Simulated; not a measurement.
# Ca2YLu3Te8: the cost of one run

All numbers below are computed with an electronic-structure code (DFT PBEsol, scalar-relativistic, plane waves, PAW).

1 further run of the same task is left out (set aside as unsound or not needed).

**1. The system as given**

The cell holds 14 atoms (Ca2Lu3Te8Y): a = 8.488 Å, b = 8.488 Å, c = 8.717 Å, α = 91.03°, β = 118.54°, γ = 119.40°.

Coordinates:

```cif
data_structure
_symmetry_space_group_name_H-M 'P 1'
_symmetry_Int_Tables_number 1
_cell_length_a 8.4879
_cell_length_b 8.4879
_cell_length_c 8.7167
_cell_angle_alpha 91.029
_cell_angle_beta 118.539
_cell_angle_gamma 119.402
_cell_volume 453.72
loop_
_atom_site_label
_atom_site_type_symbol
_atom_site_fract_x
_atom_site_fract_y
_atom_site_fract_z
_atom_site_occupancy
Ca1 Ca 0.50220 0.99924 0.49785 1
Ca2 Ca 0.99989 0.50101 0.49723 1
Y1 Y 0.00080 0.00035 0.99710 1
Lu1 Lu 0.49790 0.50095 0.99820 1
Lu2 Lu 0.50193 0.99811 0.00197 1
Lu3 Lu 0.00499 0.50497 0.00614 1
Te1 Te 0.49422 0.25635 0.24322 1
Te2 Te 0.99464 0.75322 0.24820 1
Te3 Te 0.99888 0.24931 0.24312 1
Te4 Te 0.49494 0.74506 0.23812 1
Te5 Te 0.00994 0.25017 0.76019 1
Te6 Te 0.51010 0.74325 0.75858 1
Te7 Te 0.50429 0.25229 0.76355 1
Te8 Te 0.00790 0.75532 0.76366 1
```

The host was relaxed before at PBEsol: a = 7.300 Å, b = 4.266 Å, c = 7.584 Å, α = 90.00°, β = 107.75°, γ = 90.00° (conventional cell), 32.136 Å³/atom.

Earlier runs gave the end members, each relaxed in this structure and run in this supercell:

```
all sites taken by  free energy (eV)  volume (Å³/atom)  gap on the mesh (eV)
                Lu       -117264.927            32.136                  0.39
                 Y        -74000.577            33.235                  0.41
```

**2. 3 Lu, 1 Y, cell and atoms relaxed**

input.yaml

```yaml
crystal:
  lattice:
    - [-7.3284653512, 4.2822738694, 0.000183384]
    - [7.3284653512, 4.2822738694, -0.000183384]
    - [2.3208020815, -4.2822738694, -7.2288911886]
  atoms:
    - { symbol: Ca, position: [0.5022022036, 0.9992416227, 0.4978530767] }
    - { symbol: Ca, position: [-0.0001073855, 0.501012934, 0.4972296987] }
    - { symbol: "Y", position: [0.0007959752, 0.0003478907, -0.0028993276] }
    - { symbol: Lu, position: [0.4979006633, 0.5009521144, -0.0018026621] }
    - { symbol: Lu, position: [0.5019298757, 0.9981114166, 0.0019677961] }
    - { symbol: Lu, position: [0.004994914, 0.5049749103, 0.0061436577] }
    - { symbol: Te, position: [0.4942216552, 0.2563545331, 0.2432201813] }
    - { symbol: Te, position: [0.9946416167, 0.7532189283, 0.2482037681] }
    - { symbol: Te, position: [0.9988780943, 0.249305245, 0.2431162862] }
    - { symbol: Te, position: [0.4949431534, 0.7450587403, 0.2381234595] }
    - { symbol: Te, position: [0.0099422235, 0.2501665095, 0.7601863352] }
    - { symbol: Te, position: [0.5100964026, 0.7432527063, 0.7585784868] }
    - { symbol: Te, position: [0.5042875823, 0.2522851436, 0.7635489824] }
    - { symbol: Te, position: [0.0079010172, 0.7553228727, 0.7636562101] }
basis:
  ecutwfc: 420
kpoints:
  mp_grid: { grid: [4, 4, 4] }
hamiltonian:
  xc: pbesol
scf:
  occupations: { method: gaussian, width: 0.05 }
output:
  forces: true
  stress: true
  eigenvalues: true
  write_density: true
  write_potential: true
  elf: true
  volumetric_format: npy
relax:
  adjacent_minimum: "off"
  f_tol: 0.03
  max_steps: 45
  cell: { stress_tol: 0.2 }
```

The run is started by

```bash
dft run input.yaml --threads 8 --pin off --max-ram 14336MiB --backend cpu --events-out ev --progress --plain --runs-dir out
```

Q: Estimate wall time and peak memory on 8 threads of Arm Neoverse V1, shared host.

About 5 min, with a peak of 3.7 GiB.
